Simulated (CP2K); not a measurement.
# BSiNH6O (SMILES B[SiH](N)O): PM3

What is the vertical electron affinity of BSiNH6O at PM3? 

The results are computed with CP2K 2026.2.

4 further runs of the same task are left out: 2 that didn't finish, 2 set aside as unsound or not needed.

### 1 The system as given

BSiNH6O: 10 atoms, total charge 0, spin state singlet. SMILES: `B[SiH](N)O`. Geometry: relaxed at GFN2-xTB. This is one conformer, not always the lowest.

Bond lengths: B1–Si2 1.955 Å, Si2–N3 1.729 Å, Si2–O4 1.644 Å, B1–H5 1.169 Å, B1–H6 1.171 Å, Si2–H7 1.493 Å, N3–H8 1.007 Å, N3–H9 1.006 Å, O4–H10 0.951 Å. Some angles: B1–Si2–N3 110.9°, B1–Si2–O4 116.1°, N3–Si2–O4 99.0°, B1–Si2–H7 112.4°, N3–Si2–H7 112.8°, O4–Si2–H7 104.9°, Si2–B1–H5 121.6°, Si2–B1–H6 122.1°, Si2–N3–H8 117.6°, Si2–N3–H9 118.7°.

### 2 Energy and gradient at PM3

Input file mol.inp:

```
&FORCE_EVAL
  METHOD QUICKSTEP
  &DFT
    # Quickstep
    &QS
      METHOD PM3
      EPS_DEFAULT 1.0E-10
      &SE
        &COULOMB
          CUTOFF [angstrom] 50
          RC_RANGE [angstrom] 0
        &END COULOMB
        &EXCHANGE
          CUTOFF [angstrom] 50
          RC_RANGE [angstrom] 0
        &END EXCHANGE
      &END SE
    &END QS
    # isolated system
    &POISSON
      PERIODIC NONE
      POISSON_SOLVER ANALYTIC
    &END POISSON
    # SCF settings
    &SCF
      SCF_GUESS ATOMIC
      EPS_SCF 1.0E-07
      MAX_SCF 80
      &DIAGONALIZATION
        ALGORITHM STANDARD
      &END DIAGONALIZATION
      &MIXING
        METHOD DIRECT_P_MIXING
        ALPHA 0.4
      &END MIXING
    &END SCF
    &PRINT
      &MOMENTS
        PERIODIC F
        REFERENCE COM
        MAX_MOMENT 1
      &END MOMENTS
      &MO ON
        ENERGIES T
        OCCUPATION_NUMBERS T
        NDIGITS 6
        &EACH
          QS_SCF 0
        &END EACH
        ADD_LAST NUMERIC
      &END MO
      &HIRSHFELD OFF
      &END HIRSHFELD
    &END PRINT
  &END DFT
  &SUBSYS
    # box in angstrom
    &CELL
      ABC 16 15.8 14.8
      PERIODIC NONE
    &END CELL
    &COORD
      B      6.900420     8.661690     7.611390
      Si     8.671680     7.877230     7.350230
      N      9.059310     6.786970     8.634860
      O      9.947300     8.905150     7.492480
      H      5.977320     8.006090     7.901860
      H      6.690270     9.799120     7.429250
      H      8.826160     7.259720     5.999460
      H     10.022680     6.511120     8.737370
      H      8.454280     6.000880     8.800540
      H      9.974770     9.707920     6.983270
    &END COORD
  &END SUBSYS
  &PRINT
    &FORCES ON
    &END FORCES
  &END PRINT
&END FORCE_EVAL
&GLOBAL
  PROJECT_NAME mol
  RUN_TYPE ENERGY_FORCE
  PRINT_LEVEL MEDIUM
&END GLOBAL
```

On the command line:

```console
$ OMP_NUM_THREADS=1 cp2k.psmp mol.inp > mol.out
```

Standard output:

```text
CP2K| version string:                                       CP2K version 2026.2
[...]
 GLOBAL| Method name                                                        CP2K
[...]
 GLOBAL| Run type                                                   ENERGY_FORCE
[...]
                             - Atoms:                                         10
[...]
                             - Spherical basis functions:                     22
[...]
 Number of electrons:                                                         24
[...]
     1 P_Mix/Diag. 0.40E+00    0.0     0.82958369       -19.6465494727 -1.96E+01
[...]
    28 DIIS/Diag.  0.28E-07    0.0     0.00000006       -24.9699369463  0.00E+00
  *** SCF run converged in    28 steps ***
  Core-core repulsion energy [eV]:                           1288.25287837091946
  Core Hamiltonian energy [eV]:                             -1065.91907306649682
  Two-electron integral energy [eV]:                        -1803.60068884951193
  Electronic energy [eV]:                                   -1967.71941749125290
  Total energy [eV]:                                         -679.46653912033332
  Atomic reference energy [eV]:                               676.91770251618095
  Heat of formation [kcal/mol]:                               -58.77757308268814
[...]
 SE_DIPOLE| Moment [Debye]          0.84096300       0.30064763       1.07690730
 SE_DIPOLE| Derivative [a.u.]       0.00000000       0.00000000       0.00000000
 ENERGY| Total FORCE_EVAL ( QS ) energy [hartree]            -24.969936946320487
 FORCES| Atomic forces [hartree/bohr]
 FORCES|   Atom     x               y               z               |f|
 FORCES|      1  5.07797752E-03 -3.86347030E-03 -4.19914723E-03   7.63839616E-03
 FORCES|      2 -3.05013179E-02  7.56222849E-04 -2.22211820E-02   3.77449758E-02
 FORCES|      3  4.25565071E-03 -2.92743797E-02  3.17689215E-02   4.34092645E-02
 FORCES|      4  3.05012268E-02  3.80855479E-02 -1.48119744E-03   4.88162651E-02
 FORCES|      5 -2.15139748E-03 -4.70316757E-03  1.77071759E-03   5.46660197E-03
 FORCES|      6  2.38483967E-03  4.07383199E-03 -7.32036026E-04   4.77697018E-03
 FORCES|      7 -7.68163147E-03 -3.23563049E-03 -6.68536496E-03   1.06850770E-02
 FORCES|      8 -7.16871745E-03  3.88522204E-04 -1.51838127E-03   7.33804750E-03
 FORCES|      9  5.24330555E-03  3.96339795E-03 -1.57836724E-03   6.75958723E-03
 FORCES|     10  4.00640654E-05 -6.19087482E-03  4.87603713E-03   7.88062652E-03
 FORCES| Sum    -3.81639165E-16 -9.71445147E-17  1.38777878E-16
 FORCES| Total atomic force                                       4.17546175E-16
[...]
```

Run time: 0.28 s. Hardware: 1 thread of Arm Neoverse V1, shared host.

### 3 The doublet anion at the same level

Input file calc.inp:

```
&FORCE_EVAL
  METHOD Quickstep
  &DFT
    CHARGE -1
    MULTIPLICITY 2
    SPIN_POLARIZED T
    ! Quickstep
    &QS
      METHOD PM3
      EPS_DEFAULT 1.0E-10
      &SE
        &COULOMB
          CUTOFF [angstrom] 50
          RC_RANGE [angstrom] 0
        &END
        &EXCHANGE
          CUTOFF [angstrom] 50
          RC_RANGE [angstrom] 0
        &END
      &END
    &END
    &POISSON
      PERIODIC NONE
      POISSON_SOLVER ANALYTIC
    &END
    ! SCF settings
    &SCF
      SCF_GUESS ATOMIC
      EPS_SCF 1.0E-07
      MAX_SCF 40
      &OT ON
        MINIMIZER DIIS
        PRECONDITIONER FULL_ALL
      &END
      &OUTER_SCF
        EPS_SCF 1.0E-07
        MAX_SCF 5
      &END
    &END
    ! extra output
    &PRINT
      &MOMENTS
        PERIODIC F
        REFERENCE COM
        MAX_MOMENT 1
      &END
      &MO_CUBES
        NLUMO 3
        NHOMO -1
        WRITE_CUBE F
      &END
      &HIRSHFELD OFF
      &END
    &END
  &END
  &SUBSYS
    ! box in angstrom
    &CELL
      ABC [angstrom] 16 15.8 14.8
      PERIODIC NONE
    &END
    &COORD
      B      6.900420     8.661690     7.611390
      Si     8.671680     7.877230     7.350230
      N      9.059310     6.786970     8.634860
      O      9.947300     8.905150     7.492480
      H      5.977320     8.006090     7.901860
      H      6.690270     9.799120     7.429250
      H      8.826160     7.259720     5.999460
      H     10.022680     6.511120     8.737370
      H      8.454280     6.000880     8.800540
      H      9.974770     9.707920     6.983270
    &END
  &END
  ! extra output
  &PRINT
    &FORCES ON
    &END
  &END
&END
&GLOBAL
  PROJECT calc
  RUN_TYPE ENERGY_FORCE
  PRINT_LEVEL MEDIUM
&END
```

On the command line:

```console
$ OMP_NUM_THREADS=1 cp2k.psmp -i calc.inp > calc.out 2>&1
```

Standard output:

```text
CP2K| version string:                                       CP2K version 2026.2
[...]
 GLOBAL| Method name                                                        CP2K
[...]
 GLOBAL| Run type                                                   ENERGY_FORCE
[...]
                             - Atoms:                                         10
[...]
                             - Spherical basis functions:                     22
[...]
 Number of electrons:                                                         13
[...]
     1 OT DIIS     0.15E+00    0.0     0.16198151       -20.7756008687 -2.08E+01
[...]
    17 OT DIIS     0.15E+00    0.0     0.00000005       -24.9693020067 -1.60E-11
  *** SCF run converged in    17 steps ***
  Core-core repulsion energy [eV]:                           1288.25287837091946
  Core Hamiltonian energy [eV]:                             -1084.25670267690134
  Two-electron integral energy [eV]:                        -1766.89087445749146
  Electronic energy [eV]:                                   -1967.70213990564685
  Total energy [eV]:                                         -679.44926153472750
  Atomic reference energy [eV]:                               676.91770251618095
  Heat of formation [kcal/mol]:                               -58.37914246183696
[...]
 SE_DIPOLE| Moment [Debye]         -4.65748153       1.79649381       0.05345262
 SE_DIPOLE| Derivative [a.u.]       0.00000000       0.00000000       0.00000000
 *** WARNING in qs_scf_post_se.F:140 :: Printing of MO cube files not ***
 *** implemented for Semi-Empirical method.                           ***
 ENERGY| Total FORCE_EVAL ( QS ) energy [hartree]            -24.969302006704694
 FORCES| Atomic forces [hartree/bohr]
 FORCES|   Atom     x               y               z               |f|
 FORCES|      1  7.14901969E-03 -2.50709171E-03 -2.82436499E-05   7.57593487E-03
 FORCES|      2 -6.31274087E-02  8.96257078E-03 -2.40825551E-02   6.81569282E-02
 FORCES|      3  1.23490482E-02 -3.09725964E-02  3.66495810E-02   4.95478809E-02
 FORCES|      4  4.88335837E-02  4.00633920E-02  1.30038504E-03   6.31782025E-02
 FORCES|      5 -4.77324901E-03 -9.97187778E-03  2.86751097E-03   1.14212465E-02
 FORCES|      6  3.91252146E-03  9.45078866E-03 -3.22660236E-03   1.07254927E-02
 FORCES|      7  3.71808328E-03 -9.99374939E-03 -1.34062082E-02   1.71296698E-02
 FORCES|      8 -7.30709372E-03 -2.61095265E-03 -1.56819905E-03   7.91643484E-03
 FORCES|      9  5.15965211E-03  4.62566120E-03 -2.96521145E-03   7.53732250E-03
 FORCES|     10 -5.91415701E-03 -7.04614477E-03  4.45954284E-03   1.02231566E-02
 FORCES| Sum    -3.26128013E-16  7.07767178E-16  5.06539255E-16
 FORCES| Total atomic force                                       9.29449233E-16
[...]
```

It took 1.1 s on 1 thread of Arm Neoverse V1, shared host.

### 4 What came out

Level: PM3.

| quantity | value |
| --- | --- |
| singlet BSiNH6O: total energy | -24.96994 Eh |
| singlet BSiNH6O: dipole moment | 1.40 D |
| singlet BSiNH6O: HOMO energy | -8.47 eV |
| singlet BSiNH6O: heat of formation at this unrelaxed shape | -58.8 kcal/mol |
| singlet BSiNH6O: largest force on an atom | 2.510 eV/Å |
| doublet anion: total energy | -24.96930 Eh |
| doublet anion: heat of formation at this unrelaxed shape | -58.4 kcal/mol |
| doublet anion: largest force on an atom | 3.505 eV/Å |
| vertical electron affinity (to the doublet anion) | -0.017 eV |

**Reading.** The anion lies 0.02 eV (0.4 kcal/mol) above the neutral: the electron isn't bound at this level. The largest force (singlet BSiNH6O) is 2.51 eV/Å: the shape isn't a stationary point for this species at this level.
